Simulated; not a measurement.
# Hf2N3: a trial structure relaxed, part 2 of 2

Where does Hf2N3 go from the start given, A-type sesquioxide type (P-3m1, No. 164)?

DFT PBE, scalar-relativistic, plane waves, PAW. Earlier steps stand in the parts before.

### 4 Relaxing cell and atoms

input.yaml

```yaml
crystal:
  lattice:
    - [3.4654393944, 0.0, 0.0]
    - [-1.7327196972, 3.0011585509, 0.0]
    - [0.0, 0.0, 5.7938905689]
  atoms:
    - { symbol: Hf, position: [0.3333333333, 0.6666666667, 0.2503807102] }
    - { symbol: Hf, position: [0.6666666667, 0.3333333333, 0.7496192898] }
    - { symbol: "N", position: [0.0, 0.0, 0.0] }
    - { symbol: "N", position: [0.3333333333, 0.6666666667, 0.6454962649] }
    - { symbol: "N", position: [0.6666666667, 0.3333333333, 0.3545037351] }
basis:
  ecutwfc: 420
kpoints:
  mp_grid: { grid: [12, 12, 6] }
hamiltonian:
  xc: pbe
scf:
  occupations: { method: gaussian, width: 0.1 }
output:
  forces: true
  stress: true
  eigenvalues: true
relax:
  adjacent_minimum: "off"
  f_tol: 0.01
  max_steps: 80
  cell: { stress_tol: 0.05 }
```

Standard output:

```text
Warning: RAYON_NUM_THREADS=1 ignored (pool sized by the plan → 1); use --threads N
Engine: dft, aarch64-unknown-linux-gnu
Pseudopotentials: kind: paw
Pseudopotential: Hf, paw, valence charge 26, recommended cutoff 420 eV (normal), Hf.paw
Pseudopotential: N, paw, valence charge 5, recommended cutoff 420 eV (normal), N.paw
Functional definition: PBE
  parameter kappa = 0.804
  parameter beta = 0.06672455060314922
  exchange = pbe_x(kappa = kappa, mu = beta*pi^2/3)
  correlation = pbe_c(beta = beta)
Crystal: 5 atoms, lattice volume = 60.258 Å³
Basis set: ecut = 420 eV, 1153 PW (Γ), exchange–correlation on 48×48×80 points (8 copies of the dense FFT grid, shifted against one another)
Bands: 41, of which v1, the nominal top of the filled ones, is band 34 counted from 1 (33 counted from 0)
Symmetry: 12 space group operations
Space group: P-3m1 (ITA 164), of the structure as read, at distance tolerance 3.9e-5 Å
k-points: 100 of 864
Non-local potential: Hf, projectors of the file, l = 0: 3, l = 1: 2, l = 2: 2, l = 3: 3
Non-local potential: N, projectors of the file, l = 0: 2, l = 1: 2, l = 2: 1
PAW form: soft (Blöchl's): semilocal exchange-correlation on the pseudo side does not see the compensation charge
PAW one-centre angular grid: Hf, 590 points (default); XC on 64 Gauss nodes
PAW one-centre angular grid: N, 110 points (default); XC on 64 Gauss nodes
Initial density: superposition of atomic densities (neutral atoms: chi_scale 0, normalization atom), corrected by the library's trained network
Initial wavefunctions: pseudopotential atomic-orbital guess
Functional: x = pbe(κ = 0.804, μ = 0.2195149727645171), c = pbe(β = 0.06672455060314922)
SCF iter   1: F=—  HF=-32600.528043 eV  |F-HF|=—  |Δ(HF+E_count)|=         —  Δρ=7.62e-3  dr2=3.33e-2  ethr=1.77e-3  ⟨swp⟩=5.0  Hψ=12868  notcnv=0
preconditioner: auto → LDOS  [metal: Δε(μ)=0.000 eV  Ē_g=17.375 eV  σ=0.100 eV  W_gap=0.00  n_scr=22 (ndim 8)  ℏωp=38.0 eV  f_vac=0.016  D(μ)=3.94/eV (n_scr^D=36)  β→1.0]
SCF iter   2: F=—  HF=-32600.523577 eV  |F-HF|=—  |Δ(HF+E_count)|=   4.47e-3  Δρ=3.03e-3  dr2=6.24e-3  ethr=4.98e-5  ⟨swp⟩=2.0  Hψ=7152  notcnv=0  defer=84
SCF iter   3: F=—  HF=-32600.523305 eV  |F-HF|=—  |Δ(HF+E_count)|=   2.72e-4  Δρ=1.62e-3  dr2=2.74e-3  ethr=9.32e-6  ⟨swp⟩=2.0  Hψ=6835  notcnv=0  defer=84
SCF iter   4: F=—  HF=-32600.522854 eV  |F-HF|=—  |Δ(HF+E_count)|=   4.50e-4  Δρ=8.96e-4  dr2=7.78e-4  ethr=4.09e-6  ⟨swp⟩=2.0  Hψ=6917  notcnv=0  defer=84
SCF iter   5: F=—  HF=-32600.522667 eV  |F-HF|=—  |Δ(HF+E_count)|=   1.87e-4  Δρ=4.93e-4  dr2=2.59e-4  ethr=1.16e-6  ⟨swp⟩=2.9  Hψ=8457  notcnv=0  defer=84
SCF iter   6: F=—  HF=-32600.522636 eV  |F-HF|=—  |Δ(HF+E_count)|=   3.11e-5  Δρ=1.52e-4  dr2=1.88e-5  ethr=3.86e-7  ⟨swp⟩=3.0  Hψ=6313  notcnv=0  defer=84
SCF iter   7: F=—  HF=-32600.522590 eV  |F-HF|=—  |Δ(HF+E_count)|=   4.57e-5  Δρ=5.60e-5  dr2=1.11e-6  ethr=2.81e-8  ⟨swp⟩=2.1  Hψ=6948  notcnv=0  defer=84
SCF iter   8: F=-32600.522591 eV  HF=-32600.522591 eV  |F-HF|=1.18e-9  |Δ(HF+E_count)|=   3.75e-7  Δρ=1.39e-5  dr2=7.77e-8  ethr=1.49e-10  ⟨swp⟩=7.7  Hψ=19999  notcnv=0
SCF 1 converged in 8 iterations: F = -32600.522591 eV  dr2 = 7.77e-8
relax step   1: F+E_penalty+E_count = -32600.52259064 eV  Δ(F+E_penalty+E_count) = +0.000e0 eV  max|allowed force component| = 5.612e-2 eV/Å  Δτ_max = 0.0000 Å  P = -0.035 GPa  Ω = 60.258 Å³  (8 SCF iters, dr2 threshold 1.00e-7 eV, accepted)
Crystal: 5 atoms, lattice volume = 60.156 Å³
Basis set: ecut = 420 eV, 1141 PW (Γ), exchange–correlation on 48×48×80 points (8 copies of the dense FFT grid, shifted against one another)
Initial density: handed on by an earlier stage of this run
Initial wavefunctions: those handed on with the density
iter 1 solved again at ethr=3.47e-6 eV; its pass at ethr=3.10e-3 eV (dr2=2.32e-3 eV) is discarded
SCF iter   1: F=—  HF=-32600.523321 eV  |F-HF|=—  |Δ(HF+E_count)|=         —  Δρ=1.52e-3  dr2=2.20e-3  ethr=3.47e-6  ⟨swp⟩=1.0  Hψ=14872  notcnv=0
preconditioner: auto → LDOS  [metal: Δε(μ)=0.002 eV  Ē_g=17.345 eV  σ=0.100 eV  W_gap=0.01  n_scr=22 (ndim 8)  ℏωp=38.0 eV  f_vac=0.017  D(μ)=3.98/eV (n_scr^D=36)  β→1.0]
SCF iter   2: F=—  HF=-32600.523147 eV  |F-HF|=—  |Δ(HF+E_count)|=   1.74e-4  Δρ=9.00e-4  dr2=6.17e-4  ethr=3.29e-6  ⟨swp⟩=2.0  Hψ=5046  notcnv=0
SCF iter   3: F=—  HF=-32600.523087 eV  |F-HF|=—  |Δ(HF+E_count)|=   6.03e-5  Δρ=5.37e-4  dr2=4.48e-4  ethr=9.20e-7  ⟨swp⟩=2.0  Hψ=7261  notcnv=0
SCF iter   4: F=—  HF=-32600.523016 eV  |F-HF|=—  |Δ(HF+E_count)|=   7.07e-5  Δρ=1.94e-4  dr2=3.43e-5  ethr=6.69e-7  ⟨swp⟩=2.1  Hψ=5424  notcnv=0
SCF iter   5: F=—  HF=-32600.522967 eV  |F-HF|=—  |Δ(HF+E_count)|=   4.92e-5  Δρ=3.71e-5  dr2=9.93e-7  ethr=5.13e-8  ⟨swp⟩=2.0  Hψ=4481  notcnv=0
SCF iter   6: F=—  HF=-32600.522967 eV  |F-HF|=—  |Δ(HF+E_count)|=   9.52e-8  Δρ=1.18e-5  dr2=5.44e-8  ethr=2.94e-10  ⟨swp⟩=6.8  Hψ=18911  notcnv=0
SCF iter   7: F=-32600.522967 eV  HF=-32600.522967 eV  |F-HF|=4.82e-9  |Δ(HF+E_count)|=   5.43e-8  Δρ=6.06e-6  dr2=1.19e-8  ethr=8.12e-11  ⟨swp⟩=4.8  Hψ=14912  notcnv=0
SCF 2 converged in 7 iterations: F = -32600.522967 eV  dr2 = 1.19e-8
relax step   2: F+E_penalty+E_count = -32600.52296665 eV  Δ(F+E_penalty+E_count) = -3.760e-4 eV  max|allowed force component| = 2.303e-2 eV/Å  Δτ_max = 0.0050 Å  P = +0.152 GPa  Ω = 60.156 Å³  energy of the carried Pulay correction = +3.223e-4 eV  (7 SCF iters, dr2 threshold 1.97e-7 eV, accepted)
Crystal: 5 atoms, lattice volume = 60.210 Å³
iter 1 solved again at ethr=2.21e-7 eV; its pass at ethr=3.10e-3 eV (dr2=1.48e-4 eV) is discarded
SCF iter   1: F=—  HF=-32600.523055 eV  |F-HF|=—  |Δ(HF+E_count)|=         —  Δρ=4.46e-4  dr2=1.40e-4  ethr=2.21e-7  ⟨swp⟩=2.0  Hψ=18181  notcnv=0
preconditioner: auto → LDOS  [metal: Δε(μ)=0.007 eV  Ē_g=17.350 eV  σ=0.100 eV  W_gap=0.04  n_scr=22 (ndim 8)  ℏωp=38.0 eV  f_vac=0.016  D(μ)=4.01/eV (n_scr^D=36)  β→1.0]
SCF iter   2: F=—  HF=-32600.523003 eV  |F-HF|=—  |Δ(HF+E_count)|=   5.22e-5  Δρ=2.30e-4  dr2=3.64e-5  ethr=2.09e-7  ⟨swp⟩=2.0  Hψ=6841  notcnv=0
SCF iter   3: F=—  HF=-32600.522998 eV  |F-HF|=—  |Δ(HF+E_count)|=   5.02e-6  Δρ=1.25e-4  dr2=2.41e-5  ethr=5.44e-8  ⟨swp⟩=2.0  Hψ=7261  notcnv=0
SCF iter   4: F=—  HF=-32600.522995 eV  |F-HF|=—  |Δ(HF+E_count)|=   3.14e-6  Δρ=5.81e-5  dr2=4.32e-6  ethr=3.60e-8  ⟨swp⟩=2.0  Hψ=7224  notcnv=0
SCF iter   5: F=-32600.522994 eV  HF=-32600.522994 eV  |F-HF|=1.89e-7  |Δ(HF+E_count)|=   4.69e-7  Δρ=1.30e-5  dr2=1.64e-7  ethr=7.46e-10  ⟨swp⟩=3.5  Hψ=15754  notcnv=0
SCF 3 converged in 5 iterations: F = -32600.522994 eV  dr2 = 1.64e-7
relax step   3: F+E_penalty+E_count = -32600.52299399 eV  Δ(F+E_penalty+E_count) = -2.734e-5 eV  max|allowed force component| = 1.036e-2 eV/Å  Δτ_max = 0.0017 Å  P = +0.044 GPa  Ω = 60.210 Å³  energy of the carried Pulay correction = +1.514e-4 eV  (5 SCF iters, dr2 threshold 5.00e-7 eV, accepted)
Crystal: 5 atoms, lattice volume = 60.239 Å³
iter 1 solved again at ethr=5.69e-7 eV; its pass at ethr=3.10e-3 eV (dr2=3.81e-4 eV) is discarded
SCF iter   1: F=—  HF=-32600.522883 eV  |F-HF|=—  |Δ(HF+E_count)|=         —  Δρ=7.98e-4  dr2=4.01e-4  ethr=5.69e-7  ⟨swp⟩=2.1  Hψ=18183  notcnv=0
preconditioner: auto → LDOS  [metal: Δε(μ)=0.011 eV  Ē_g=17.350 eV  σ=0.100 eV  W_gap=0.06  n_scr=22 (ndim 8)  ℏωp=38.0 eV  f_vac=0.016  D(μ)=3.97/eV (n_scr^D=36)  β→1.0]
SCF iter   2: F=—  HF=-32600.522820 eV  |F-HF|=—  |Δ(HF+E_count)|=   6.37e-5  Δρ=4.42e-4  dr2=1.08e-4  ethr=5.69e-7  ⟨swp⟩=2.0  Hψ=6695  notcnv=0
SCF iter   3: F=—  HF=-32600.522735 eV  |F-HF|=—  |Δ(HF+E_count)|=   8.44e-5  Δρ=1.36e-4  dr2=2.80e-5  ethr=1.62e-7  ⟨swp⟩=2.0  Hψ=6657  notcnv=0
SCF iter   4: F=—  HF=-32600.522733 eV  |F-HF|=—  |Δ(HF+E_count)|=   1.98e-6  Δρ=9.82e-5  dr2=7.82e-6  ethr=4.18e-8  ⟨swp⟩=2.5  Hψ=7330  notcnv=0
SCF iter   5: F=—  HF=-32600.522732 eV  |F-HF|=—  |Δ(HF+E_count)|=   1.26e-6  Δρ=3.40e-5  dr2=1.47e-6  ethr=1.17e-8  ⟨swp⟩=2.5  Hψ=7285  notcnv=0
SCF iter   6: F=-32600.522732 eV  HF=-32600.522732 eV  |F-HF|=1.69e-7  |Δ(HF+E_count)|=   1.63e-7  Δρ=1.19e-5  dr2=1.04e-7  ethr=2.16e-10  ⟨swp⟩=3.4  Hψ=17407  notcnv=0
the search or the solves at the SCF's close seem to have found levels that the self-consistency loop had missed (the run counts 1). By its estimate they hold under 1e-12 electrons; where the run keeps them, the occupations were computed again with them
SCF 4 converged in 6 iterations: F = -32600.522732 eV  dr2 = 1.04e-7
relax step   4: F+E_penalty+E_count = -32600.52273183 eV  Δ(F+E_penalty+E_count) = +2.622e-4 eV  max|allowed force component| = 6.220e-2 eV/Å  Δτ_max = 0.0038 Å  P = +0.130 GPa  Ω = 60.239 Å³  energy of the carried Pulay correction = +6.104e-5 eV  (6 SCF iters, dr2 threshold 1.45e-7 eV, rejected (line search))
Crystal: 5 atoms, lattice volume = 60.233 Å³
iter 1 solved again at ethr=1.44e-7 eV; its pass at ethr=3.10e-3 eV (dr2=9.66e-5 eV) is discarded
SCF iter   1: F=—  HF=-32600.523073 eV  |F-HF|=—  |Δ(HF+E_count)|=         —  Δρ=4.75e-4  dr2=1.06e-4  ethr=1.44e-7  ⟨swp⟩=2.1  Hψ=18187  notcnv=0
preconditioner: auto → LDOS  [metal: Δε(μ)=0.009 eV  Ē_g=17.347 eV  σ=0.100 eV  W_gap=0.05  n_scr=22 (ndim 8)  ℏωp=38.0 eV  f_vac=0.016  D(μ)=4.00/eV (n_scr^D=36)  β→1.0]
SCF iter   2: F=—  HF=-32600.523052 eV  |F-HF|=—  |Δ(HF+E_count)|=   2.19e-5  Δρ=2.55e-4  dr2=3.16e-5  ethr=1.44e-7  ⟨swp⟩=2.0  Hψ=7172  notcnv=0
SCF iter   3: F=—  HF=-32600.522997 eV  |F-HF|=—  |Δ(HF+E_count)|=   5.46e-5  Δρ=3.21e-5  dr2=8.98e-7  ethr=4.71e-8  ⟨swp⟩=2.0  Hψ=6664  notcnv=0
SCF iter   4: F=—  HF=-32600.522998 eV  |F-HF|=—  |Δ(HF+E_count)|=   8.61e-7  Δρ=1.78e-5  dr2=1.97e-7  ethr=1.34e-9  ⟨swp⟩=2.0  Hψ=7258  notcnv=0
SCF iter   5: F=—  HF=-32600.522998 eV  |F-HF|=—  |Δ(HF+E_count)|=   5.98e-8  Δρ=8.95e-6  dr2=8.49e-8  ethr=2.95e-10  ⟨swp⟩=2.2  Hψ=6616  notcnv=0
SCF iter   6: F=—  HF=-32600.522998 eV  |F-HF|=—  |Δ(HF+E_count)|=   4.19e-9  Δρ=5.11e-6  dr2=3.97e-8  ethr=1.27e-10  ⟨swp⟩=2.1  Hψ=7266  notcnv=0
SCF iter   7: F=—  HF=-32600.522998 eV  |F-HF|=—  |Δ(HF+E_count)|=   5.69e-9  Δρ=2.04e-6  dr2=3.92e-9  ethr=5.93e-11  ⟨swp⟩=2.1  Hψ=5133  notcnv=0
SCF iter   8: F=—  HF=-32600.522998 eV  |F-HF|=—  |Δ(HF+E_count)|=  1.09e-11  Δρ=4.22e-7  dr2=1.16e-10  ethr=5.85e-12  ⟨swp⟩=2.0  Hψ=4549  notcnv=0
SCF iter   9: F=-32600.522998 eV  HF=-32600.522998 eV  |F-HF|=3.64e-12  |Δ(HF+E_count)|=  2.55e-11  Δρ=8.34e-8  dr2=2.76e-12  ethr=1.00e-12  ⟨swp⟩=4.1  Hψ=14306  notcnv=0
SCF 5 converged in 9 iterations: F = -32600.522998 eV  dr2 = 2.76e-12
relax step   5: F+E_penalty+E_count = -32600.52299771 eV  Δ(F+E_penalty+E_count) = -3.721e-6 eV  max|allowed force component| = 9.108e-3 eV/Å  Δτ_max = 0.0007 Å  P = +0.010 GPa  Ω = 60.233 Å³  energy of the carried Pulay correction = +8.009e-5 eV  (9 SCF iters, accepted)
Crystal: 5 atoms, lattice volume = 60.234 Å³
iter 1 solved again at ethr=2.79e-7 eV; its pass at ethr=3.10e-3 eV (dr2=1.87e-4 eV) is discarded
SCF iter   1: F=—  HF=-32600.523084 eV  |F-HF|=—  |Δ(HF+E_count)|=         —  Δρ=4.15e-4  dr2=1.80e-4  ethr=2.79e-7  ⟨swp⟩=2.0  Hψ=15197  notcnv=0
preconditioner: auto → LDOS  [metal: Δε(μ)=0.004 eV  Ē_g=17.346 eV  σ=0.100 eV  W_gap=0.02  n_scr=22 (ndim 8)  ℏωp=38.0 eV  f_vac=0.016  D(μ)=3.99/eV (n_scr^D=36)  β→1.0]
SCF iter   2: F=—  HF=-32600.523072 eV  |F-HF|=—  |Δ(HF+E_count)|=   1.23e-5  Δρ=2.50e-4  dr2=5.23e-5  ethr=2.69e-7  ⟨swp⟩=2.0  Hψ=4890  notcnv=0
SCF iter   3: F=—  HF=-32600.523022 eV  |F-HF|=—  |Δ(HF+E_count)|=   4.96e-5  Δρ=1.50e-4  dr2=3.50e-5  ethr=7.81e-8  ⟨swp⟩=2.0  Hψ=7243  notcnv=0
SCF iter   4: F=—  HF=-32600.523013 eV  |F-HF|=—  |Δ(HF+E_count)|=   8.62e-6  Δρ=4.79e-5  dr2=1.88e-6  ethr=5.22e-8  ⟨swp⟩=2.0  Hψ=5253  notcnv=0
SCF iter   5: F=—  HF=-32600.523012 eV  |F-HF|=—  |Δ(HF+E_count)|=   8.68e-7  Δρ=1.04e-5  dr2=8.25e-8  ethr=2.80e-9  ⟨swp⟩=2.5  Hψ=5598  notcnv=0
SCF iter   6: F=—  HF=-32600.523012 eV  |F-HF|=—  |Δ(HF+E_count)|=   7.04e-9  Δρ=3.21e-6  dr2=4.11e-9  ethr=1.73e-11  ⟨swp⟩=3.4  Hψ=18227  notcnv=0
SCF iter   7: F=-32600.523012 eV  HF=-32600.523012 eV  |F-HF|=3.67e-10  |Δ(HF+E_count)|=   5.20e-9  Δρ=1.71e-6  dr2=8.07e-10  ethr=6.13e-12  ⟨swp⟩=4.8  Hψ=15187  notcnv=0
SCF 6 converged in 7 iterations: F = -32600.523012 eV  dr2 = 8.07e-10
relax step   6: F+E_penalty+E_count = -32600.52301247 eV  Δ(F+E_penalty+E_count) = -1.475e-5 eV  max|allowed force component| = 2.152e-4 eV/Å  Δτ_max = 0.0008 Å  P = +0.005 GPa  Ω = 60.234 Å³  energy of the carried Pulay correction = +7.725e-5 eV  (7 SCF iters, dr2 threshold 1.16e-8 eV, accepted)
Initial wavefunctions: pseudopotential atomic-orbital guess (no wavefunctions were taken with the density)
iter 1 solved again at ethr=4.33e-8 eV; its pass at ethr=3.10e-3 eV (dr2=2.90e-5 eV) is discarded
SCF iter   1: F=—  HF=-32600.522943 eV  |F-HF|=—  |Δ(HF+E_count)|=         —  Δρ=1.08e-5  dr2=9.21e-9  ethr=4.33e-8  ⟨swp⟩=3.4  Hψ=24430  notcnv=0
preconditioner: auto → LDOS  [metal: Δε(μ)=0.006 eV  Ē_g=17.347 eV  σ=0.100 eV  W_gap=0.03  n_scr=22 (ndim 8)  ℏωp=38.0 eV  f_vac=0.016  D(μ)=3.99/eV (n_scr^D=36)  β→1.0]
SCF iter   2: F=—  HF=-32600.522897 eV  |F-HF|=—  |Δ(HF+E_count)|=   4.58e-5  Δρ=3.40e-6  dr2=3.73e-9  ethr=1.37e-11  ⟨swp⟩=3.3  Hψ=10657  notcnv=0
SCF iter   3: F=—  HF=-32600.522897 eV  |F-HF|=—  |Δ(HF+E_count)|=   1.37e-9  Δρ=1.21e-6  dr2=5.24e-10  ethr=5.57e-12  ⟨swp⟩=2.0  Hψ=6587  notcnv=0
SCF iter   4: F=—  HF=-32600.522897 eV  |F-HF|=—  |Δ(HF+E_count)|=  3.09e-10  Δρ=4.18e-7  dr2=2.52e-10  ethr=1.00e-12  ⟨swp⟩=2.0  Hψ=5154  notcnv=0
SCF iter   5: F=—  HF=-32600.522897 eV  |F-HF|=—  |Δ(HF+E_count)|=  1.46e-11  Δρ=2.57e-7  dr2=5.81e-11  ethr=1.00e-12  ⟨swp⟩=1.0  Hψ=4100  notcnv=0
SCF iter   6: F=-32600.522897 eV  HF=-32600.522897 eV  |F-HF|=1.46e-11  |Δ(HF+E_count)|=  2.18e-11  Δρ=1.15e-7  dr2=1.99e-11  ethr=1.00e-12  ⟨swp⟩=4.2  Hψ=14544  notcnv=0
SCF 7 converged in 6 iterations: F = -32600.522897 eV  dr2 = 1.99e-11
relax step   7: F+E_penalty+E_count = -32600.52289709 eV  Δ(F+E_penalty+E_count) = +1.154e-4 eV  max|allowed force component| = 2.533e-4 eV/Å  Δτ_max = 0.0000 Å  P = +0.001 GPa  Ω = 60.234 Å³  stress off target by 3.65e-2 GPa  SCF on the basis re-selected at this cell (its energy is not comparable with the rows above)  (6 SCF iters)
basis re-selected at this cell: Δ(F+E_penalty+E_count) = +1.154e-4 eV, ΔP = -0.004 GPa vs the last step (what re-selecting the basis moved, of the pressure what is left beyond the Pulay correction that the steps carried, after the strain that the cell walked since its last selection, with what the two solves' SCF thresholds leave and, on support functions, any second-order correction that the steps lacked; it is no measure of the basis error at this ecutwfc). This SCF's stress stands 3.65e-2 GPa from its target on what of the cell is left free (relax.cell.stress_tol is 5.00e-2 GPa) and its largest allowed force component is 2.53e-4 eV/Å (relax.f_tol is 1.00e-2 eV/Å): within both
SCF converged after 6 iterations
Free energy (F): -32600.522897 eV
Harris-Foulkes:  -32600.522897 eV  (|F-HF|=1.46e-11)
Internal energy: -32600.502924 eV  (E = F + TS)
E sigma→0 (E₀):  -32600.512911 eV
Entropy (-TS):   -0.019973 eV (-3.995 meV/atom)
Fermi energy:    16.815532 eV
--- Per-component energies (eV) ---
  E_band       = 114.103541
  E_kinetic    = 1233.037157
  E_local      = -10919.693092  (includes V_loc(G=0)·N_el)
  E_nonlocal   = -2349.025831
  E_hartree    = 5059.896307
  E_xc         = -780.089786
  E_vxc        = -761.266805  (∫ρ·V_xc dr)
  E_paw        = -14235.789516  (= ΣΔE_a)
  E_vpaw       = 2791.259173  (= ΣTr[D̂ρ^β])
  E_aug_tail   = 0.000283  (compensation charges beyond the density's cutoff)
  E_ewald      = -10608.838447
  E_smearing   = -0.019973  (= −TS)
  E_closure    = -0.000000  (closes the sum)
  Σ components = -32600.522897   (vs F -32600.522897, Δ=0.00e0)
--- Forces (eV/Å), atoms counted from 1 ---
  atom   1  Hf     0.00000000     0.00000000     0.00014224
  atom   2  Hf    -0.00000000    -0.00000000    -0.00014224
  atom   3  N      0.00000000    -0.00000000     0.00000000
  atom   4  N     -0.00000000     0.00000000    -0.00025332
  atom   5  N      0.00000000    -0.00000000     0.00025332
  max |Σ_I F_I| component: 5.55e-17 eV/Å
--- Stress (GPa, compression-positive) ---
        0.020183       0.000000       0.000000
        0.000000       0.020183       0.000000
        0.000000       0.000000      -0.036538
  P = ⅓ Tr σ = 0.0013 GPa (0.013 kbar)
--- Band table (eV; the first three rows and the last of 100) ---
  k-point 0: bands = ["-43.9400", "-43.9237", "-12.9531", "-12.5583", "-12.5257", "-12.5257", "-12.4796", "-12.4796", "2.0487", "3.7879", "4.7298", "6.1257", "6.1439", "6.1439", "6.1538", "6.1538", "6.1598", "6.1651", "6.1651", "6.1771", "6.1771", "6.2271", "6.2282", "6.3729", "6.3947", "13.0792", "13.3730", "13.3730", "13.3852", "13.3852", "14.1674", "16.7941", "16.7941", "17.8379", "19.9415", "19.9415", "20.1987", "22.3759", "22.3759", "22.6572", "23.1068"]
  k-point 1: bands = ["-43.9389", "-43.9248", "-12.9287", "-12.5852", "-12.5228", "-12.5228", "-12.4824", "-12.4824", "2.1485", "3.6503", "4.7468", "6.1281", "6.1417", "6.1417", "6.1517", "6.1517", "6.1577", "6.1667", "6.1667", "6.1801", "6.1801", "6.2271", "6.2281", "6.2928", "6.5110", "12.7124", "13.0701", "13.0701", "13.7125", "13.7125", "14.6264", "16.7805", "16.7805", "17.5095", "20.0837", "20.0837", "20.3201", "22.1130", "22.1130", "22.9086", "23.5133"]
  k-point 2: bands = ["-43.9360", "-43.9277", "-12.8622", "-12.6567", "-12.5154", "-12.5154", "-12.4899", "-12.4899", "2.4228", "3.3094", "4.7738", "6.1345", "6.1390", "6.1390", "6.1467", "6.1467", "6.1518", "6.1710", "6.1710", "6.1844", "6.1844", "6.2273", "6.2279", "6.2459", "6.6296", "12.2634", "12.8587", "12.8587", "13.9708", "13.9708", "15.3671", "16.7680", "16.7680", "16.8426", "20.4102", "20.4102", "20.5249", "21.6016", "21.6016", "23.3899", "24.4704"]
  k-point 99: bands = ["-43.9152", "-43.9152", "-12.8927", "-12.8927", "-12.7352", "-12.7313", "-12.6209", "-12.6209", "4.2405", "4.2405", "4.4428", "6.1471", "6.1471", "6.1494", "6.1538", "6.1538", "6.1567", "6.1722", "6.1723", "6.1723", "6.1990", "6.1990", "6.2377", "6.2619", "6.2619", "12.1862", "12.1862", "12.9938", "14.5316", "15.2823", "15.2823", "15.9631", "15.9631", "16.1853", "20.3494", "20.8139", "22.7053", "22.7053", "23.1593", "23.8317", "23.8317"]
--- Relaxed structure (6 steps of the walk, 5 accepted, 1 SCFs on fresh bases) ---
  F+E_penalty+E_count = -32600.52289709 eV   max|allowed force component| = 2.533e-4 eV/Å   (the final SCF, on the basis selected at the relaxed cell)
  cell:  # Å, volume = 60.2338 Å³
    - [3.4624730885637396, 2.723827483754338e-33, 1.15222989719214e-19]
    - [-1.7312365442818698, 2.998589654616165, -5.761149485960308e-20]
    - [1.9264206280022011e-19, -2.9885525329196164e-33, 5.801452703078524]
  atoms:
    - { symbol: Hf, position: [0.33333333333333326, 0.6666666666666665, 0.24959009768295737] }
    - { symbol: Hf, position: [0.6666666666666665, 0.33333333333333326, 0.7504099023170429] }
    - { symbol: N, position: [3.575169086801912e-35, 4.8129661722641145e-36, -2.2455422509466128e-20] }
    - { symbol: N, position: [0.33333333333333326, 0.6666666666666665, 0.6457635689177865] }
    - { symbol: N, position: [0.6666666666666665, 0.33333333333333326, 0.3542364310822137] }
```

Run time: 2.7 min. Hardware: 1 thread of an Arm CPU, shared host; peak memory 0.47 GiB.

Relaxation path:

```
step  E - E(step 1) (eV/cell)  largest force component (eV/Å)  pressure (GPa)  volume (Å³)
   1                   0.0000                          0.0561           -0.03        60.26
   2                  -0.0004                          0.0230            0.15        60.16
   3                  -0.0004                          0.0104            0.04        60.21
   4                  -0.0001                          0.0622            0.13        60.24
   5                  -0.0004                          0.0091            0.01        60.23
   6                  -0.0004                          0.0002            0.00        60.23
   7                  -0.0003                          0.0003            0.00        60.23
```

Step 1 is the start. Step 7 repeats the geometry before it on a plane-wave basis chosen anew for that cell, so its energy need not be comparable with the rows above.

|  | before | after | change |
| --- | --- | --- | --- |
| a (Å) | 3.465 | 3.462 | -0.1 % |
| b (Å) | 3.465 | 3.462 | -0.1 % |
| c (Å) | 5.794 | 5.801 | +0.1 % |
| volume (Å³/atom) | 12.05 | 12.05 | 0.0 % |
| shortest distance (Å) | 2.090 | 2.089 | 0.0 % |
| space group (0.01 Å) | P-3m1 | P-3m1 | same |

The run keeps the 12 symmetry operations of the start, so it could not have lowered the symmetry.

### 5 Results

This closing draws on all 2 parts. Changes of volume or cell count from the first structure of part 1.

Formation energies count from the elements, computed with the same settings in runs not shown here.

| quantity | value |
| --- | --- |
| cell | a = 3.462 Å, b = 3.462 Å, c = 5.801 Å, α = 90.00°, β = 90.00°, γ = 120.00° |
| space group | P-3m1 (No. 164) |
| volume | 12.05 Å³/atom |
| gap on the mesh | none (metal) |
| formation energy from the elements | -1.150 eV/atom |

The space group stayed P-3m1, and from the first guess the volume went from 11.79 to 12.05 Å³/atom. With -1.15 eV/atom it lies under the elements, which doesn't yet make it stable against other compounds of them. Spin-orbit coupling is left out for Hf. Spin polarisation is off in the runs that give these values; a magnetic solution could lie lower.
